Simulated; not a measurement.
# NbAl6: one candidate of a structure search, part 2 of 2

The task: take a trial cell of NbAl6 to zero force and stress.

DFT PBE, scalar-relativistic, plane waves, PAW. Earlier steps stand in the parts before.

### Step 4. Spin check on a coarse mesh

Input file input.yaml:

```yaml
crystal:
  lattice:
    - [6.1008634688, 0.0, 0.0]
    - [0.0, 6.1008634688, 0.0]
    - [0.0, 0.0, 6.1008634688]
  atoms:
    - { symbol: Al, position: [0.1967414517, 0.5, 0.5] }
    - { symbol: Al, position: [0.5, 0.1967414517, 0.5] }
    - { symbol: Al, position: [0.8032585483, 0.5, 0.5] }
    - { symbol: Al, position: [0.5, 0.8032585483, 0.5] }
    - { symbol: Al, position: [0.5, 0.5, 0.1967414517] }
    - { symbol: Al, position: [0.5, 0.5, 0.8032585483] }
    - { symbol: Nb, position: [0.0, 0.0, 0.0], spin: 1.0 }
basis:
  ecutwfc: 420
kpoints:
  mp_grid: { grid: [4, 4, 4] }
hamiltonian:
  xc: pbe
scf:
  occupations: { method: gaussian, width: 0.1 }
  lower_state_search: "off"
output:
  forces: true
  stress: true
  eigenvalues: true
  populations: true
magnetization:
  spin_polarized: true
```

Started as:

```sh
> dft run input.yaml --threads 1 --pin off --max-ram 2048MiB --backend cpu --events-out ev --progress --plain --runs-dir out
```

The program printed, shortened:

```text
[...]
SCF converged after 23 iterations
an eigenvalue changed by more than its tolerance at an iteration that met the thresholds in force, so the SCF went on 1 time: the last check found none over its tolerance
Magnetization: 3.3801 μB (17.1900 up, 13.8100 down)
Absolute magnetization: 4.7149 μB (∫|ρ↑−ρ↓|, with the PAW one-centre terms)
[...]
  P = ⅓ Tr σ = 0.8452 GPa (8.452 kbar)
--- Band table (eV; the first three rows and the last of 20) ---
[... band rows left out ...]
[...]
--- Löwdin populations: 7 sites ---
  site symbol       q [e]    m [muB]
     0     Al      3.0639    -0.1142
     1     Al      3.0639    -0.1142
     2     Al      3.0639    -0.1142
     3     Al      3.0639    -0.1142
     4     Al      3.0639    -0.1142
     5     Al      3.0639    -0.1142
     6     Nb     12.4252     4.0625
  spilling = 0.006168 (of n_electrons = 31.000000)
```

It took 13 s on 1 thread of Arm Neoverse V2, shared host; peak memory 0.49 GiB.

Site by site:

```
atom  moment in the atom's sphere (μB)  Löwdin electrons
 Al1                             -0.03              3.06
 Al2                             -0.03              3.06
 Al3                             -0.03              3.06
 Al4                             -0.03              3.06
 Al5                             -0.03              3.06
 Al6                             -0.03              3.06
 Nb7                              3.70             12.43
```

The Löwdin counts miss 0.19 of the 31 electrons, which the atomic orbitals do not span, so they are no charges.

The same cell is solved with trial moments on Nb. The largest site moment that stays is 3.70 μB and the cell's total 3.38 μB. The workflow keeps spin only above 0.25 μB on a site, so spin is kept from here on.

### Step 5. Relaxation on the finer mesh

The end of the coarse run is made exact in the group found at a tolerance of 0.06 Å and reduced to its primitive cell.

Edit input.yaml of step 4 so:

```diff
@@ -12,3 +12,3 @@
     - { symbol: Al, position: [0.5, 0.5, 0.8032585483] }
-    - { symbol: Nb, position: [0.0, 0.0, 0.0], spin: 1.0 }
+    - { symbol: Nb, position: [0.0, 0.0, 0.0], spin: 4.07 }
 basis:
@@ -16,3 +16,3 @@
 kpoints:
-  mp_grid: { grid: [4, 4, 4] }
+  mp_grid: { grid: [6, 6, 6] }
 hamiltonian:
@@ -21,3 +21,2 @@
   occupations: { method: gaussian, width: 0.1 }
-  lower_state_search: "off"
 output:
@@ -27,3 +26,12 @@
   populations: true
+  write_density: true
+  write_potential: true
+  elf: true
+  volumetric_format: npy
 magnetization:
   spin_polarized: true
+relax:
+  adjacent_minimum: "off"
+  f_tol: 0.01
+  max_steps: 80
+  cell: { stress_tol: 0.05 }
```

Started as:

```sh
> dft run input.yaml --threads 1 --pin off --max-ram 2048MiB --backend cpu --events-out ev --progress --plain --runs-dir out
```

The program printed:

```text
Warning: RAYON_NUM_THREADS=1 ignored (pool sized by the plan → 1); use --threads N
Engine: dft, aarch64-unknown-linux-gnu
Pseudopotentials: kind: paw
Pseudopotential: Al, paw, valence charge 3, recommended cutoff 420 eV (normal), Al.paw
Pseudopotential: Nb, paw, valence charge 13, recommended cutoff 420 eV (normal), Nb.paw
Functional definition: PBE
  parameter kappa = 0.804
  parameter beta = 0.06672455060314922
  exchange = pbe_x(kappa = kappa, mu = beta*pi^2/3)
  correlation = pbe_c(beta = beta)
Crystal: 7 atoms, lattice volume = 227.077 Å³
Basis set: ecut = 420 eV, 4385 PW (Γ), exchange–correlation on 90×90×90 points (8 copies of the dense FFT grid, shifted against one another)
Bands: 25, of which v1, the nominal top of the filled ones, is band 16 counted from 1 (15 counted from 0)
Symmetry: 48 space group operations
Space group: Pm-3m (ITA 221), of the structure as read, at distance tolerance 6.1e-5 Å
Magnetic group: BNS 221.92 (UNI 1594), of the structure as read, at distance tolerance 6.1e-5 Å
k-points: 20 of 216
Non-local potential: Al, projectors of the file, l = 0: 2, l = 1: 2, l = 2: 1
Non-local potential: Nb, projectors of the file, l = 0: 3, l = 1: 2, l = 2: 2, l = 3: 1
PAW form: soft (Blöchl's): semilocal exchange-correlation on the pseudo side does not see the compensation charge
PAW one-centre angular grid: Al, 110 points (default); XC on 64 Gauss nodes
PAW one-centre angular grid: Nb, 590 points (default); XC on 64 Gauss nodes
Starting moments: Σ|m| = 4.07 μB on 1 of 7 sites
Initial wavefunctions: pseudopotential atomic-orbital guess
Functional: x = pbe(κ = 0.804, μ = 0.2195149727645171), c = pbe(β = 0.06672455060314922)
SCF iter   1: F=—  HF=-7770.404680 eV  |F-HF|=—  |Δ(HF+E_count)|=         —  Δρ=2.87e-2 (↑2.87e-2 ↓1.66e-2)  dr2=1.76e1  dr2_m=2.65e-1  M=3.000 μB ∫|m|=3.169 μB  β_m=0.30  ethr=3.10e-3  ⟨swp⟩=6.8  Hψ=5392  notcnv=0
Mixer restart at iter 1: flushing history
preconditioner: auto → Kerker (q_TF=auto, 1.958 Å⁻¹)  [metal: Δε(μ)=0.004 eV  Ē_g=5.585 eV  σ=0.100 eV  W_gap=0.03  n_scr=26 (ndim 8)  ℏωp=11.8 eV  f_vac=0.000  D(μ)=14.34/eV (n_scr^D=146)]
spin=Collinear: Kerker preconditioning applied to the charge; magnetization (m = ρ↑ − ρ↓) channel mixes plain (no charge-response kernel on spin).
SCF iter   2: F=—  HF=-7769.637692 eV  |F-HF|=—  |Δ(HF+E_count)|=   7.67e-1  Δρ=1.90e-2 (↑1.90e-2 ↓1.32e-2)  dr2=1.02e1  dr2_m=7.85e-2  M=3.000 μB ∫|m|=3.366 μB  β_m=0.65  ethr=3.10e-3  ⟨swp⟩=3.1  Hψ=1964  notcnv=0  defer=124
SCF iter   3: F=—  HF=-7767.634340 eV  |F-HF|=—  |Δ(HF+E_count)|=    2.00e0  Δρ=1.19e-2 (↑1.19e-2 ↓2.93e-3)  dr2=1.03e0  dr2_m=7.54e-2  M=3.550 μB ∫|m|=4.346 μB  β_m=0.82  ethr=3.10e-3  ⟨swp⟩=4.4  Hψ=2708  notcnv=0  defer=127
SCF iter   4: F=—  HF=-7768.094063 eV  |F-HF|=—  |Δ(HF+E_count)|=   4.60e-1  Δρ=2.05e-3 (↑2.05e-3 ↓1.87e-3)  dr2=7.06e-2  dr2_m=2.31e-3  M=3.490 μB ∫|m|=4.298 μB  β_m=0.90  ethr=3.10e-3  ⟨swp⟩=3.2  Hψ=1953  notcnv=0  defer=105
SCF iter   5: F=—  HF=-7768.111634 eV  |F-HF|=—  |Δ(HF+E_count)|=         —  Δρ=1.62e-3 (↑1.62e-3 ↓6.42e-4)  dr2=1.63e-2  dr2_m=1.76e-3  M=3.545 μB ∫|m|=4.533 μB  β_m=0.90  ethr=2.28e-4  ⟨swp⟩=1.8  Hψ=1487  notcnv=0  defer=103
Mixer restart at iter 5: flushing history
SCF iter   6: F=—  HF=-7768.115733 eV  |F-HF|=—  |Δ(HF+E_count)|=   4.10e-3  Δρ=6.07e-4 (↑6.07e-4 ↓4.48e-4)  dr2=2.47e-3  dr2_m=2.66e-4  M=3.503 μB ∫|m|=4.562 μB  β_m=0.90  ethr=5.26e-5  ⟨swp⟩=2.4  Hψ=1700  notcnv=0  defer=103
SCF iter   7: F=—  HF=-7768.117177 eV  |F-HF|=—  |Δ(HF+E_count)|=   1.44e-3  Δρ=2.19e-4 (↑1.88e-4 ↓2.19e-4)  dr2=8.04e-4  dr2_m=3.06e-5  M=3.488 μB ∫|m|=4.584 μB  β_m=0.95  ethr=7.96e-6  ⟨swp⟩=2.6  Hψ=1630  notcnv=0  defer=103
SCF iter   8: F=—  HF=-7768.117831 eV  |F-HF|=—  |Δ(HF+E_count)|=   6.54e-4  Δρ=1.54e-4 (↑1.54e-4 ↓6.48e-5)  dr2=1.87e-4  dr2_m=1.43e-5  M=3.483 μB ∫|m|=4.611 μB  β_m=0.97  ethr=2.59e-6  ⟨swp⟩=2.2  Hψ=1373  notcnv=0  defer=103
SCF iter   9: F=—  HF=-7768.117963 eV  |F-HF|=—  |Δ(HF+E_count)|=   1.32e-4  Δρ=2.33e-5 (↑2.33e-5 ↓2.16e-5)  dr2=1.04e-5  dr2_m=7.86e-8  M=3.476 μB ∫|m|=4.617 μB  β_m=0.99  ethr=6.04e-7  ⟨swp⟩=2.0  Hψ=1301  notcnv=0  defer=103
SCF iter  10: F=—  HF=-7768.118095 eV  |F-HF|=—  |Δ(HF+E_count)|=   1.32e-4  Δρ=2.71e-5 (↑2.71e-5 ↓7.67e-6)  dr2=4.55e-6  dr2_m=4.15e-7  M=3.475 μB ∫|m|=4.616 μB  β_m=0.99  ethr=3.37e-8  ⟨swp⟩=2.0  Hψ=1454  notcnv=0  defer=103
SCF iter  11: F=—  HF=-7768.118098 eV  |F-HF|=—  |Δ(HF+E_count)|=   2.50e-6  Δρ=4.14e-6 (↑4.14e-6 ↓2.70e-6)  dr2=2.03e-7  dr2_m=7.87e-9  M=3.475 μB ∫|m|=4.617 μB  β_m=1.00  ethr=1.47e-8  ⟨swp⟩=2.1  Hψ=1327  notcnv=0  defer=103
SCF iter  12: F=—  HF=-7768.118098 eV  |F-HF|=—  |Δ(HF+E_count)|=   1.78e-7  Δρ=1.60e-6 (↑1.60e-6 ↓6.79e-7)  dr2=1.43e-8  dr2_m=1.55e-9  M=3.475 μB ∫|m|=4.616 μB  β_m=1.00  ethr=6.55e-10  ⟨swp⟩=2.1  Hψ=1336  notcnv=0  defer=103
SCF iter  13: F=-7768.118098 eV  HF=-7768.118098 eV  |F-HF|=1.96e-10  |Δ(HF+E_count)|=   1.36e-8  Δρ=5.44e-7 (↑5.44e-7 ↓2.12e-7)  dr2=1.62e-9  dr2_m=1.91e-10  M=3.475 μB ∫|m|=4.616 μB  ethr=4.61e-11  ⟨swp⟩=12.6  Hψ=6735  notcnv=0
the search or the solves at the SCF's close seem to have found levels that the self-consistency loop had missed (the run counts 2). By its estimate they hold under 1e-12 electrons; where the run keeps them, the occupations were computed again with them
SCF 1 converged in 13 iterations: F = -7768.118098 eV  dr2 = 1.62e-9
relax step   1: F+E_penalty+E_count = -7768.11809790 eV  Δ(F+E_penalty+E_count) = +0.000e0 eV  max|allowed force component| = 1.142e-1 eV/Å  Δτ_max = 0.0000 Å  P = +0.875 GPa  Ω = 227.077 Å³  (13 SCF iters, dr2 threshold 1.00e-7 eV, accepted)
[... 17 lines left out ...]
relax step   2: F+E_penalty+E_count = -7768.13312151 eV  Δ(F+E_penalty+E_count) = -1.502e-2 eV  max|allowed force component| = 2.534e-2 eV/Å  Δτ_max = 0.0039 Å  P = +0.347 GPa  Ω = 230.778 Å³  energy of the carried Pulay correction = -5.962e-4 eV  (8 SCF iters, dr2 threshold 7.00e-7 eV, accepted)
[... 14 lines left out ...]
relax step   3: F+E_penalty+E_count = -7768.13550499 eV  Δ(F+E_penalty+E_count) = -2.383e-3 eV  max|allowed force component| = 2.226e-2 eV/Å  Δτ_max = 0.0008 Å  P = -0.007 GPa  Ω = 233.322 Å³  energy of the carried Pulay correction = -1.000e-3 eV  (9 SCF iters, dr2 threshold 3.01e-7 eV, accepted)
[... 12 lines left out ...]
relax step   4: F+E_penalty+E_count = -7768.13553594 eV  Δ(F+E_penalty+E_count) = -3.096e-5 eV  max|allowed force component| = 1.456e-2 eV/Å  Δτ_max = 0.0013 Å  P = +0.005 GPa  Ω = 233.310 Å³  energy of the carried Pulay correction = -9.985e-4 eV  (7 SCF iters, dr2 threshold 3.10e-8 eV, accepted)
[... 12 lines left out ...]
relax step   5: F+E_penalty+E_count = -7768.13555711 eV  Δ(F+E_penalty+E_count) = -2.117e-5 eV  max|allowed force component| = 4.757e-5 eV/Å  Δτ_max = 0.0005 Å  P = +0.000 GPa  Ω = 233.315 Å³  energy of the carried Pulay correction = -9.994e-4 eV  (7 SCF iters, dr2 threshold 1.33e-8 eV, accepted)
[... 12 lines left out ...]
relax step   6: F+E_penalty+E_count = -7768.13669221 eV  Δ(F+E_penalty+E_count) = -1.135e-3 eV  max|allowed force component| = 2.999e-4 eV/Å  Δτ_max = 0.0000 Å  P = +0.008 GPa  Ω = 233.315 Å³  stress off target by 7.92e-3 GPa  SCF on the basis re-selected at this cell (its energy is not comparable with the rows above)  (7 SCF iters)
basis re-selected at this cell: Δ(F+E_penalty+E_count) = -1.135e-3 eV, ΔP = +0.008 GPa vs the last step (what re-selecting the basis moved, of the pressure what is left beyond the Pulay correction that the steps carried, after the strain that the cell walked since its last selection, with what the two solves' SCF thresholds leave and, on support functions, any second-order correction that the steps lacked; it is no measure of the basis error at this ecutwfc). This SCF's stress stands 7.92e-3 GPa from its target on what of the cell is left free (relax.cell.stress_tol is 5.00e-2 GPa) and its largest allowed force component is 3.00e-4 eV/Å (relax.f_tol is 1.00e-2 eV/Å): within both
SCF converged after 7 iterations
Magnetization: 3.4967 μB (17.2483 up, 13.7517 down)
Absolute magnetization: 4.6498 μB (∫|ρ↑−ρ↓|, with the PAW one-centre terms)
Spin contamination: 0.4660 ħ² per cell (⟨S²⟩ above its minimum at these occupations)
Per-site moments (μB) at R_I (Å): [(-0.02875550111433405, 1.0037596440491432), (-0.028755501114334066, 1.0037596440491432), (-0.028755501114334097, 1.0037596440491432), (-0.028755501114334062, 1.0037596440491432), (-0.028755501114334028, 1.0037596440491432), (-0.028755501114334038, 1.0037596440491432), (3.730151371359455, 1.8644754149254439)]
Free energy (F): -7768.136692 eV
Harris-Foulkes:  -7768.136692 eV  (|F-HF|=2.46e-11)
Internal energy: -7768.090035 eV  (E = F + TS)
E sigma→0 (E₀):  -7768.113364 eV
Entropy (-TS):   -0.046657 eV (-6.665 meV/atom)
Fermi energy:    2.584269 eV
--- Per-component energies (eV) ---
  E_band       = -275.396872
  E_kinetic    = 514.669557
  E_local      = -1645.706046  (includes V_loc(G=0)·N_el)
  E_nonlocal   = 193.245882
  E_hartree    = 581.666629
  E_xc         = -400.163393
  E_vxc        = -368.006384  (∫ρ·V_xc dr)
  E_paw        = -5881.024334  (= ΣΔE_a)
  E_vpaw       = -132.933314  (= ΣTr[D̂ρ^β])
  E_aug_tail   = -0.000006  (compensation charges beyond the density's cutoff)
  E_ewald      = -1130.778323
  E_smearing   = -0.046657  (= −TS)
  E_closure    = 0.000000  (closes the sum)
  Σ components = -7768.136692   (vs F -7768.136692, Δ=0.00e0)
--- Forces (eV/Å), atoms counted from 1 ---
  atom   1  Al    -0.00029988    -0.00000000     0.00000000
  atom   2  Al     0.00000000    -0.00029988     0.00000000
  atom   3  Al     0.00029988    -0.00000000    -0.00000000
  atom   4  Al    -0.00000000     0.00029988    -0.00000000
  atom   5  Al    -0.00000000    -0.00000000    -0.00029988
  atom   6  Al     0.00000000     0.00000000     0.00029988
  atom   7  Nb     0.00000000    -0.00000000    -0.00000000
  max |Σ_I F_I| component: 4.05e-18 eV/Å
--- Stress (GPa, compression-positive) ---
        0.007915       0.000000      -0.000000
        0.000000       0.007915      -0.000000
       -0.000000      -0.000000       0.007915
  P = ⅓ Tr σ = 0.0079 GPa (0.079 kbar)
--- Band table (eV; the first three rows and the last of 40) ---
  k-point 0 ↑: bands = ["-52.9921", "-29.2021", "-29.2021", "-29.2021", "-5.8336", "-1.2022", "-1.2022", "-1.2022", "-1.1282", "-1.1282", "-0.4117", "2.2578", "2.2578", "2.2578", "2.2869", "2.2869", "2.8141", "3.4502", "3.4502", "3.4502", "4.5692", "4.5692", "4.5692", "4.7786", "4.7786"]
  k-point 1 ↑: bands = ["-52.9921", "-29.2021", "-29.2021", "-29.2021", "-5.7855", "-2.0815", "-1.1728", "-1.1728", "-1.1103", "-0.6534", "0.2545", "2.2091", "2.2091", "2.2143", "2.2918", "2.3108", "2.5517", "3.0093", "3.0093", "3.4037", "4.5249", "4.7612", "4.7612", "5.0396", "5.4030"]
  k-point 2 ↑: bands = ["-52.9921", "-29.2021", "-29.2021", "-29.2021", "-5.6772", "-2.7554", "-1.1100", "-1.1100", "-1.0732", "-0.5055", "1.4565", "2.0725", "2.0759", "2.0759", "2.1532", "2.3696", "2.4001", "2.5581", "2.5581", "3.3005", "4.4572", "5.0757", "5.0757", "5.3968", "5.6958"]
  k-point 19 ↓: bands = ["-51.1743", "-27.1158", "-27.1158", "-27.1158", "-5.2400", "-2.9022", "-2.9022", "-2.9022", "0.9946", "0.9946", "0.9946", "2.4672", "2.4672", "2.4672", "3.5656", "4.6962", "4.6962", "4.6962", "4.8019", "4.8736", "4.8736", "5.0192", "5.0192", "6.7437", "6.7437"]
--- Relaxed structure (5 steps of the walk, 5 accepted, 1 SCFs on fresh bases) ---
  F+E_penalty+E_count = -7768.13669221 eV   max|allowed force component| = 2.999e-4 eV/Å   (the final SCF, on the basis selected at the relaxed cell)
  cell:  # Å, volume = 233.3155 Å³
    - [6.156225303695376, -5.456801509097168e-34, -6.419766481290786e-34]
    - [2.246918268451775e-34, 6.156225303695376, -1.9259299443872356e-34]
    - [-3.8518598887744713e-34, -1.9259299443872356e-34, 6.156225303695376]
  atoms:
    - { symbol: Al, position: [0.19763382533983476, 0.49999999999999994, 0.49999999999999994] }
    - { symbol: Al, position: [0.49999999999999994, 0.19763382533983476, 0.49999999999999994] }
    - { symbol: Al, position: [0.802366174660165, 0.49999999999999994, 0.49999999999999994] }
    - { symbol: Al, position: [0.49999999999999994, 0.802366174660165, 0.49999999999999994] }
    - { symbol: Al, position: [0.49999999999999994, 0.49999999999999994, 0.19763382533983476] }
    - { symbol: Al, position: [0.49999999999999994, 0.49999999999999994, 0.802366174660165] }
    - { symbol: Nb, position: [-5.077511582840067e-21, -3.554258107987988e-20, -2.2848802122779896e-20] }
--- Löwdin populations: 7 sites ---
  site symbol       q [e]    m [muB]
     0     Al      3.0621    -0.0984
     1     Al      3.0621    -0.0984
     2     Al      3.0621    -0.0984
     3     Al      3.0621    -0.0984
     4     Al      3.0621    -0.0984
     5     Al      3.0621    -0.0984
     6     Nb     12.4365     4.0824
  spilling = 0.006166 (of n_electrons = 31.000000)
```

Run time: 89 s. Hardware: 1 thread of Arm Neoverse V2, shared host; peak memory 0.57 GiB.

The steps of the relaxation:

```csv
step,E - E(step 1) (eV/cell),largest force component (eV/Å),pressure (GPa),volume (Å³)
1,0.0000,0.1142,0.87,227.08
2,-0.0150,0.0253,0.35,230.78
3,-0.0174,0.0223,-0.01,233.32
4,-0.0174,0.0146,0.00,233.31
5,-0.0175,0.0000,0.00,233.32
6,-0.0186,0.0003,0.01,233.32
```

Step 1 is the start. Step 6 repeats the geometry before it on a plane-wave basis chosen anew for that cell, so its energy need not be comparable with the rows above.

|  | before | after | change |
| --- | --- | --- | --- |
| a (Å) | 6.101 | 6.156 | +0.9 % |
| b (Å) | 6.101 | 6.156 | +0.9 % |
| c (Å) | 6.101 | 6.156 | +0.9 % |
| volume (Å³/atom) | 32.44 | 33.33 | +2.7 % |
| shortest distance (Å) | 2.401 | 2.433 | +1.4 % |
| space group (0.01 Å) | Pm-3m | Pm-3m | same |

The run keeps the 48 symmetry operations of the start, so it could not have lowered the symmetry.

Per atom:

```
atom  moment in the atom's sphere (μB)  Löwdin electrons
 Al1                             -0.03              3.06
 Al2                             -0.03              3.06
 Al3                             -0.03              3.06
 Al4                             -0.03              3.06
 Al5                             -0.03              3.06
 Al6                             -0.03              3.06
 Nb7                              3.73             12.44
```

The Löwdin counts miss 0.19 of the 31 electrons, which the atomic orbitals do not span, so they are no charges.

Density in a lattice plane of the grid's cell (edges 6.16 and 6.16 Å, at 0.500 of the third edge), which holds Al.

Ten even steps from '0' (0.01 e/Å³) to '9' (0.39 e/Å³):
```
000000113578887531100000
000000123455555432100000
000000123332223332100000
000011234321112343211000
111112345532223554321111
222223456654445665432222
333334566666566666543333
665433466655555666433456
986311246654445664211368
996311235544344553211369
986311246654445664211368
665433466655555666433456
333334566666566666543333
222223456654445665432222
111112345532223554321111
000011234321112343211000
000000123332223332100000
000000123455555432100000
000000113578887531100000
000000113579997531100000
```
Columns run along the first of these edges and rows up along the second, over one cell in 24 and 20 even steps from the bottom left corner. Atoms in the plane (fractional): Al at (0.20, 0.50), Al at (0.80, 0.50), Al at (0.50, 0.20), Al at (0.50, 0.80).

ELF in the same plane.

Ten even steps from '0' (0.02) to '9' (0.99):
```
000001357899999875310000
000001346765556764310000
000012345310101354321000
111123555301310355532111
333345677520002577654333
665456778752125787765456
887545777764446777754578
998411367654345676311489
997100024432223442000179
997023003432123430032079
997100024432223442000179
998411367654345676311489
887545777764446777754578
665456778752125787765456
333345677520002577654333
111123555301310355532111
000012345310101354321000
000001346765556764310000
000001357899999875310000
000001357999999975310000
```
Columns run along the first of these edges and rows up along the second, over one cell in 24 and 20 even steps from the bottom left corner. Atoms in the plane (fractional): Al at (0.20, 0.50), Al at (0.80, 0.50), Al at (0.50, 0.20), Al at (0.50, 0.80).

Both are smooth fields of the valence electrons: close to the nuclei they are not physical.

Spin density (up less down) in a lattice plane of the grid's cell (edges 6.16 and 6.16 Å, at 0.500 of the third edge), which holds Al.

Ten even steps from ' ' (-0.01 e/Å³) to '@' (0.00 e/Å³):
```
@@@@@@@@%%%%##********######********##%%%%@@@@@@
@@@@@@%%%%##****++++**##%%##**++++****##%%%%@@@@
%%%%%%%%##**++======##%%%%%%##======++**##%%%%%%
%%%%####**++--::::--##%%%%%%##--::::--++**####%%
######**++--::    ::++%%%%%%++::    ::--++**####
##****++--::      ::++%%@@%%++::      ::--++****
****++==--..    ..--**%%@@%%**--..    ..--==++**
**********++==--==**##@@@@@@##**==--==++********
######%%%%%%%%##%%%%@@@@@@@@@@%%%%##%%%%%%%%####
####%%%%%%%%%%@@@@@@@@@@@@@@@@@@@@@@%%%%%%%%%%##
######%%%%%%%%##%%%%@@@@@@@@@@%%%%##%%%%%%%%####
**********++==--==**##@@@@@@##**==--==++********
****++==--..    ..--**%%@@%%**--..    ..--==++**
##****++--::      ::++%%@@%%++::      ::--++****
######**++--::    ::++%%%%%%++::    ::--++**####
%%%%####**++--::::--##%%%%%%##--::::--++**####%%
%%%%%%%%##**++======##%%%%%%##======++**##%%%%%%
@@@@@@%%%%##****++++**##%%##**++++****##%%%%@@@@
@@@@@@@@%%%%##********######********##%%%%@@@@@@
@@@@@@@@%%%%####******######******####%%%%@@@@@@
```
Columns run along the first of these edges and rows up along the second, over one cell in 24 and 20 even steps from the bottom left corner. Atoms in the plane (fractional): Al at (0.20, 0.50), Al at (0.80, 0.50), Al at (0.50, 0.20), Al at (0.50, 0.80).

The highest ELF values outside the cores: 0.99 on the Al–Al line, 1.2 Å from Al.

### Step 6. What came out

What follows sums up all 2 parts. Changes of volume or cell count from the first structure of part 1.

| quantity | value |
| --- | --- |
| symmetry at the end (tolerance 0.05 Å) | space group Pm-3m (No. 221) |
| conventional cell | a = 6.156 Å, b = 6.156 Å, c = 6.156 Å, α = 90.00°, β = 90.00°, γ = 90.00° |
| volume | 33.33 Å³/atom |
| energy over the elements | +1.31 eV/atom |
| gap on the mesh | none (metal) |
| total moment | 3.50 μB/cell |

**Reading.** The space group Pm-3m (No. 221) is kept, and the volume per atom grows by 108.1 % from the first guess. With a positive formation energy it can't be a ground state. No finished test with a distortion of lower symmetry is shown, so the end may be a saddle point. Other magnetic orders were not searched.
